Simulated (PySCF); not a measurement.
# Ti(NMeEt)2Cl2: NMR shifts, electronic excitations and core binding energies at several levels of theory, part 2 of 3

PySCF 2.14.0. Atoms count from 0.

### 4 Excited states and response: wB97X-D/def2-SVPD

The job: settings as JSON, then the geometry in Å.

```
{"job": {"kind": "uv", "xc": "wB97X-D", "basis": "def2-SVPD", "ip": false, "nstates": 15}, "charge": 0, "multiplicity": 1}
Ti    -0.680799    -0.135375    -0.410897
N     -0.603046     0.152680     1.401391
C     -0.017918    -0.962210     2.108689
C     -1.280899     1.168794     2.192090
C     -2.625848     0.707086     2.733713
H      0.808004    -0.630837     2.765518
H     -0.758338    -1.505498     2.722572
H      0.396636    -1.696967     1.395694
H     -0.616459     1.478977     3.020486
H     -1.422554     2.052047     1.550726
H     -3.105388     1.513950     3.308590
H     -3.294834     0.421908     1.908476
H     -2.525223    -0.158633     3.406057
N      0.985127    -0.372978    -1.153701
C      2.315409    -0.400426    -0.628071
C      0.846995    -0.621187    -2.578972
C      1.349171     0.516883    -3.454043
H      2.824106    -1.352572    -0.870238
H      2.936905     0.419383    -1.031667
H      2.290946    -0.282555     0.464423
H      1.351872    -1.572600    -2.838342
H     -0.221781    -0.806534    -2.800249
H      1.221576     0.267535    -4.518340
H      0.784071     1.436530    -3.242994
H      2.418951     0.715953    -3.288862
Cl    -1.668098     1.604037    -1.384639
Cl    -1.861214    -2.003022    -0.756988
```

Level: TDDFT wB97X-D/def2-SVPD, vertical, gas phase, core orbitals frozen in the response.

Standard output:

```text
coarse grid: 100960 points
cycle   1  E = -2116.9217106182  dE =  1.034e+00  |g| = 8.182e-01  |ddm| = 7.813e+00
cycle   2  E = -2115.5735444757  dE =  1.348e+00  |g| = 3.016e+00  |ddm| = 4.323e+00
cycle   3  E = -2117.0943256160  dE = -1.521e+00  |g| = 2.473e-01  |ddm| = 2.970e+00
cycle   4  E = -2117.1049795239  dE = -1.065e-02  |g| = 1.027e-01  |ddm| = 4.461e-01
cycle   5  E = -2117.1074542750  dE = -2.475e-03  |g| = 2.578e-02  |ddm| = 2.604e-01
cycle   6  E = -2117.1076188804  dE = -1.646e-04  |g| = 8.781e-03  |ddm| = 5.154e-02
cycle   7  E = -2117.1076403437  dE = -2.146e-05  |g| = 1.998e-03  |ddm| = 1.835e-02
cycle   8  E = -2117.1076419855  dE = -1.642e-06  |g| = 6.836e-04  |ddm| = 4.835e-03
final grid: 211936 points
cycle   9  E = -2117.1067822802  dE = -2.914e-06  |g| = 1.522e-03  |ddm| = 2.249e-02
cycle  10  E = -2117.1067818199  dE =  4.603e-07  |g| = 2.209e-03  |ddm| = 6.354e-03
cycle  11  E = -2117.1067828553  dE = -1.035e-06  |g| = 5.900e-04  |ddm| = 4.518e-03
cycle  12  E = -2117.1067829442  dE = -8.893e-08  |g| = 1.989e-04  |ddm| = 1.155e-03
cycle  13  E = -2117.1067829613  dE = -1.714e-08  |g| = 9.332e-05  |ddm| = 3.869e-04
cycle  14  E = -2117.1067829697  dE = -8.358e-09  |g| = 3.468e-05  |ddm| = 3.091e-04
cycle  15  E = -2117.1067829712  dE = -1.553e-09  |g| = 2.094e-05  |ddm| = 1.396e-04
cycle  16  E = -2117.1067829716  dE = -3.783e-10  |g| = 5.761e-06  |ddm| = 7.103e-05
converged SCF energy = -2117.1067829716

Static polarisability (au): isotropic 159.333, principal 139.781 149.938 188.279

Singlet excitations
state   eV       nm        f      main configurations
  1   3.5087    353.4   0.00396   H->L 0.95
  2   3.5599    348.3   0.00099   H-1->L 0.90
  3   4.0530    305.9   0.00849   H->L+1 0.90
  4   4.2716    290.3   0.04070   H-1->L+1 0.80
  5   4.7236    262.5   0.00009   H-1->L+2 0.76, H->L+3 0.18
  6   4.7803    259.4   0.00151   H->L+3 0.69, H-1->L+2 0.19
  7   4.9928    248.3   0.17280   H->L+2 0.74, H-1->L+3 0.10
  8   5.1297    241.7   0.01822   H-1->L+3 0.39, H-1->L+4 0.24, H->L+4 0.15
  9   5.1655    240.0   0.00458   H->L+4 0.76, H-1->L+3 0.09
 10   5.3083    233.6   0.01188   H-2->L 0.53, H-3->L 0.37
 11   5.4102    229.2   0.01616   H-3->L 0.55, H-2->L 0.32
 12   5.4690    226.7   0.06514   H-1->L+4 0.60, H-1->L+3 0.20
 13   5.5781    222.3   0.00416   H-4->L 0.68, H-5->L 0.23
 14   5.7068    217.3   0.00758   H-5->L 0.48, H-2->L+1 0.24, H-4->L 0.12
 15   5.7227    216.7   0.00892   H-2->L+1 0.45, H-3->L+1 0.28, H-5->L 0.12

Triplet excitations (Tamm-Dancoff, eV): 3.2167 3.3010 3.5076 3.5708
```

Run time: 2 min. Hardware: 2 threads of AMD EPYC 9R45, shared host; peak memory 3.3 GiB.

Frontier orbitals and where they lie:

```
orbital      eV                          atoms
 HOMO−3  -10.53  Cl26 58 %, Cl25 12 %, N13 6 %
 HOMO−2  -10.39           Cl26 55 %, Cl25 34 %
 HOMO−1   -9.03    N1 47 %, Ti0 12 %, Cl26 8 %
   HOMO   -8.84    N13 45 %, Ti0 10 %, C14 8 %
   LUMO   -0.24             Ti0 78 %, Cl25 8 %
 LUMO+1    0.15     Ti0 72 %, N1 7 %, Cl25 6 %
 LUMO+2    0.67   Ti0 66 %, N13 12 %, Cl25 8 %
```

With each of the 15 states as a Gaussian band of 0.4 eV half-width at 1/e, the curve within the window shown has maxima at 244 nm (ε 9,400) L/(mol cm). Beyond the last state computed it falls off for lack of states. The curve at chosen wavelengths:

```json
{"nm": "206", "ε (L/mol/cm)": "906"}
{"nm": "215", "ε (L/mol/cm)": "2937"}
{"nm": "224", "ε (L/mol/cm)": "5639"}
{"nm": "232", "ε (L/mol/cm)": "7825"}
{"nm": "241", "ε (L/mol/cm)": "9346"}
{"nm": "250", "ε (L/mol/cm)": "8834"}
{"nm": "259", "ε (L/mol/cm)": "6527"}
{"nm": "268", "ε (L/mol/cm)": "4156"}
{"nm": "276", "ε (L/mol/cm)": "2920"}
{"nm": "285", "ε (L/mol/cm)": "2364"}
{"nm": "294", "ε (L/mol/cm)": "2099"}
{"nm": "303", "ε (L/mol/cm)": "1768"}
{"nm": "312", "ε (L/mol/cm)": "1351"}
{"nm": "320", "ε (L/mol/cm)": "997"}
{"nm": "329", "ε (L/mol/cm)": "686"}
{"nm": "338", "ε (L/mol/cm)": "482"}
{"nm": "347", "ε (L/mol/cm)": "357"}
{"nm": "356", "ε (L/mol/cm)": "278"}
{"nm": "364", "ε (L/mol/cm)": "226"}
{"nm": "373", "ε (L/mol/cm)": "177"}
{"nm": "382", "ε (L/mol/cm)": "134"}
{"nm": "391", "ε (L/mol/cm)": "98"}
{"nm": "400", "ε (L/mol/cm)": "69"}
{"nm": "408", "ε (L/mol/cm)": "49"}
{"nm": "417", "ε (L/mol/cm)": "32"}
{"nm": "426", "ε (L/mol/cm)": "20"}
```

Leading natural transition orbitals of singlet state 7: the hole lies on N13 53 %; Ti0 10 %; Cl25, Cl26 about 6 % each; the particle on Ti0 68 %; N13 12 %.

Leading natural transition orbitals of singlet state 1: the hole lies on N13 58 %; Ti0 11 %; the particle on Ti0 79 %; Cl25 6 %.

Ground-state properties from the same run:

```csv
property,computed
dipole moment (D),4.37
polarisability (Å³),23.61
HOMO–LUMO gap (eV),8.60
−ε(HOMO) (eV),8.84
```

### 5 NMR shieldings: B3LYP/pcSseg-2+pcSseg-1

The job, as its differences from that of step 4:

```diff
@@ -1,2 +1,2 @@
-{"job": {"kind": "uv", "xc": "wB97X-D", "basis": "def2-SVPD", "ip": false, "nstates": 15}, "charge": 0, "multiplicity": 1}
+{"job": {"kind": "nmr", "xc": "B3LYP", "basis": {"default": "pcSseg-1", "Ti": "pcSseg-2"}, "pop": false}, "charge": 0, "multiplicity": 1}
 Ti    -0.680799    -0.135375    -0.410897
```

Method: GIAO B3LYP/pcSseg-1 Ti:pcSseg-2 NMR shielding, non-relativistic, gas phase.

Standard output:

```text
coarse grid: 100960 points
cycle   1  E = -2117.6843281319  dE =  7.552e-01  |g| = 8.627e-01  |ddm| = 4.578e+00
cycle   2  E = -2114.3943337461  dE =  3.290e+00  |g| = 4.956e+00  |ddm| = 2.177e+00
cycle   3  E = -2117.7874051691  dE = -3.393e+00  |g| = 5.083e-01  |ddm| = 1.780e+00
cycle   4  E = -2117.8369725265  dE = -4.957e-02  |g| = 2.485e-01  |ddm| = 6.323e-01
cycle   5  E = -2117.8485709136  dE = -1.160e-02  |g| = 6.817e-02  |ddm| = 1.937e-01
cycle   6  E = -2117.8496099068  dE = -1.039e-03  |g| = 1.268e-02  |ddm| = 6.478e-02
cycle   7  E = -2117.8496343749  dE = -2.447e-05  |g| = 6.437e-03  |ddm| = 1.137e-02
cycle   8  E = -2117.8496420431  dE = -7.668e-06  |g| = 2.796e-03  |ddm| = 5.985e-03
final grid: 211936 points
cycle   9  E = -2117.8495139955  dE =  7.561e-06  |g| = 6.643e-03  |ddm| = 7.955e-03
cycle  10  E = -2117.8494639189  dE =  5.008e-05  |g| = 1.655e-02  |ddm| = 1.545e-02
cycle  11  E = -2117.8495225946  dE = -5.868e-05  |g| = 2.413e-03  |ddm| = 1.109e-02
cycle  12  E = -2117.8495237162  dE = -1.122e-06  |g| = 2.300e-04  |ddm| = 1.361e-03
cycle  13  E = -2117.8495237277  dE = -1.153e-08  |g| = 3.907e-05  |ddm| = 1.696e-04
cycle  14  E = -2117.8495237281  dE = -3.242e-10  |g| = 1.749e-05  |ddm| = 4.982e-05
converged SCF energy = -2117.8495237281

GIAO shielding tensors (ppm)
atom      isotropic    diamagn.    paramagn.     s11        s22        s33       span
  0 Ti    -796.156    1615.455   -2411.611   -943.827   -805.731   -638.910    304.917
  1 N      -76.788     335.073    -411.862   -532.847     93.805    208.677    741.523
  2 C      145.699     249.934    -104.235    121.708    155.997    159.392     37.684
  3 C      120.415     243.660    -123.245     99.146    110.060    152.040     52.895
  4 C      163.807     245.152     -81.345    143.816    168.385    179.222     35.406
  5 H       28.761      31.700      -2.939     25.933     26.839     33.511      7.578
  6 H       28.338      31.278      -2.940     24.389     28.471     32.153      7.764
  7 H       27.341      34.156      -6.815     21.870     28.310     31.844      9.974
  8 H       28.746      30.363      -1.617     25.034     28.578     32.626      7.592
  9 H       26.310      32.445      -6.134     23.360     24.564     31.007      7.647
 10 H       30.386      25.290       5.096     26.972     27.715     36.471      9.499
 11 H       30.142      29.971       0.171     27.198     27.733     35.494      8.295
 12 H       29.884      28.623       1.261     25.727     29.769     34.157      8.429
 13 N      -69.203     334.084    -403.287   -516.550    127.081    181.860    698.410
 14 C      135.081     248.242    -113.161    108.953    126.605    169.686     60.733
 15 C      129.262     246.384    -117.122    105.834    136.542    145.409     39.575
 16 C      167.558     244.829     -77.272    151.636    170.437    180.600     28.963
 17 H       28.994      30.480      -1.486     26.507     26.829     33.647      7.140
 18 H       28.269      31.613      -3.344     24.397     28.199     32.211      7.814
 19 H       27.113      34.261      -7.147     24.793     25.900     30.648      5.855
 20 H       28.610      30.007      -1.398     24.972     27.874     32.983      8.011
 21 H       26.601      32.005      -5.404     19.797     26.315     33.690     13.893
 22 H       30.471      25.508       4.963     26.964     27.923     36.525      9.561
 23 H       29.844      30.407      -0.562     25.595     28.093     35.845     10.250
 24 H       30.201      28.695       1.506     25.754     29.785     35.065      9.310
 25 Cl     353.491    1154.345    -800.855   -149.041    272.475    937.040   1086.081
 26 Cl     439.076    1153.698    -714.621     33.310    394.168    889.751    856.441
```

Run time: 48 s. Hardware: 2 threads of AMD EPYC 9R45, shared host; peak memory 3.1 GiB.

In short: δ C3 54.4, C2 38.8, C4 13.6, Ti0 -205, H8 3.82, H5 3.25 ppm (means over like atoms).

### 6 NMR shieldings: PBE/pcSseg-2+pcSseg-1

The job, as its differences from that of step 5:

```diff
@@ -1,2 +1,2 @@
-{"job": {"kind": "nmr", "xc": "B3LYP", "basis": {"default": "pcSseg-1", "Ti": "pcSseg-2"}, "pop": false}, "charge": 0, "multiplicity": 1}
+{"job": {"kind": "nmr", "xc": "PBE", "basis": {"default": "pcSseg-1", "Ti": "pcSseg-2"}, "pop": false}, "charge": 0, "multiplicity": 1}
 Ti    -0.680799    -0.135375    -0.410897
```

With the program's defaults for keys left out, this is: GIAO PBE/pcSseg-1 Ti:pcSseg-2 NMR shielding, non-relativistic, gas phase.

Standard output:

```text
coarse grid: 100960 points
cycle   1  E = -2116.5814045081  dE =  5.514e-01  |g| = 8.145e-01  |ddm| = 4.662e+00
cycle   2  E = -2115.3322095747  dE =  1.249e+00  |g| = 2.897e+00  |ddm| = 2.110e+00
cycle   3  E = -2116.4989427749  dE = -1.167e+00  |g| = 9.784e-01  |ddm| = 1.663e+00
cycle   4  E = -2116.6921796497  dE = -1.932e-01  |g| = 5.275e-01  |ddm| = 1.112e+00
cycle   5  E = -2116.7312020983  dE = -3.902e-02  |g| = 2.688e-01  |ddm| = 3.400e-01
cycle   6  E = -2116.7454139889  dE = -1.421e-02  |g| = 7.403e-02  |ddm| = 1.646e-01
cycle   7  E = -2116.7462202779  dE = -8.063e-04  |g| = 3.705e-02  |ddm| = 5.188e-02
cycle   8  E = -2116.7464834586  dE = -2.632e-04  |g| = 1.331e-02  |ddm| = 3.036e-02
cycle   9  E = -2116.7465235205  dE = -4.006e-05  |g| = 2.411e-03  |ddm| = 1.140e-02
cycle  10  E = -2116.7465243631  dE = -8.426e-07  |g| = 1.386e-03  |ddm| = 2.473e-03
final grid: 211936 points
cycle  11  E = -2116.7464277149  dE =  1.083e-05  |g| = 7.662e-03  |ddm| = 7.555e-03
cycle  12  E = -2116.7460428492  dE =  3.849e-04  |g| = 4.434e-02  |ddm| = 2.752e-02
cycle  13  E = -2116.7464393845  dE = -3.965e-04  |g| = 8.557e-04  |ddm| = 2.345e-02
cycle  14  E = -2116.7464395543  dE = -1.698e-07  |g| = 1.215e-04  |ddm| = 6.686e-04
cycle  15  E = -2116.7464395568  dE = -2.442e-09  |g| = 5.033e-05  |ddm| = 8.024e-05
cycle  16  E = -2116.7464395572  dE = -4.165e-10  |g| = 2.241e-05  |ddm| = 3.205e-05
converged SCF energy = -2116.7464395572

GIAO shielding tensors (ppm)
atom      isotropic    diamagn.    paramagn.     s11        s22        s33       span
  0 Ti    -816.111    1616.939   -2433.051   -931.886   -829.656   -686.792    245.094
  1 N      -50.072     333.738    -383.810   -446.779     98.896    197.667    644.446
  2 C      146.500     251.097    -104.597    121.704    156.697    161.100     39.396
  3 C      119.986     244.930    -124.944     98.564    108.874    152.521     53.957
  4 C      165.022     246.219     -81.197    144.994    169.179    180.894     35.899
  5 H       28.622      31.573      -2.951     25.679     26.704     33.483      7.804
  6 H       28.098      31.103      -3.005     24.147     28.199     31.947      7.800
  7 H       27.245      34.087      -6.842     22.214     27.996     31.524      9.310
  8 H       28.415      30.351      -1.936     24.608     28.358     32.280      7.672
  9 H       26.104      32.438      -6.334     23.317     24.319     30.676      7.359
 10 H       30.207      25.306       4.900     26.775     27.578     36.266      9.491
 11 H       29.952      29.864       0.088     27.048     27.485     35.321      8.273
 12 H       29.660      28.557       1.103     25.501     29.566     33.913      8.413
 13 N      -42.925     332.830    -375.755   -427.168    128.178    170.214    597.382
 14 C      135.570     249.646    -114.077    108.674    127.121    170.914     62.240
 15 C      128.632     247.507    -118.875    104.494    135.144    146.259     41.764
 16 C      169.001     245.910     -76.909    153.233    171.408    182.363     29.130
 17 H       28.730      30.343      -1.613     26.270     26.464     33.458      7.188
 18 H       27.937      31.478      -3.541     24.075     27.781     31.955      7.880
 19 H       27.025      34.239      -7.214     24.687     25.961     30.427      5.740
 20 H       28.322      29.967      -1.645     24.570     27.718     32.678      8.108
 21 H       26.319      31.950      -5.631     19.902     25.728     33.328     13.426
 22 H       30.318      25.527       4.791     26.793     27.787     36.374      9.581
 23 H       29.637      30.316      -0.679     25.376     27.898     35.639     10.263
 24 H       29.993      28.636       1.356     25.540     29.596     34.842      9.303
 25 Cl     331.924    1153.908    -821.984   -163.371    286.149    872.993   1036.363
 26 Cl     421.083    1153.244    -732.161     38.546    395.917    828.786    790.240
```

It took 68 s on 2 threads of AMD EPYC 9R45, shared host; peak memory 2.5 GiB.

Key values: δ C3 55.7, C2 39.0, C4 13.0, Ti0 -171, H8 3.91, H5 3.25 ppm (means over like atoms).

(Continued in part 3 of 3.)
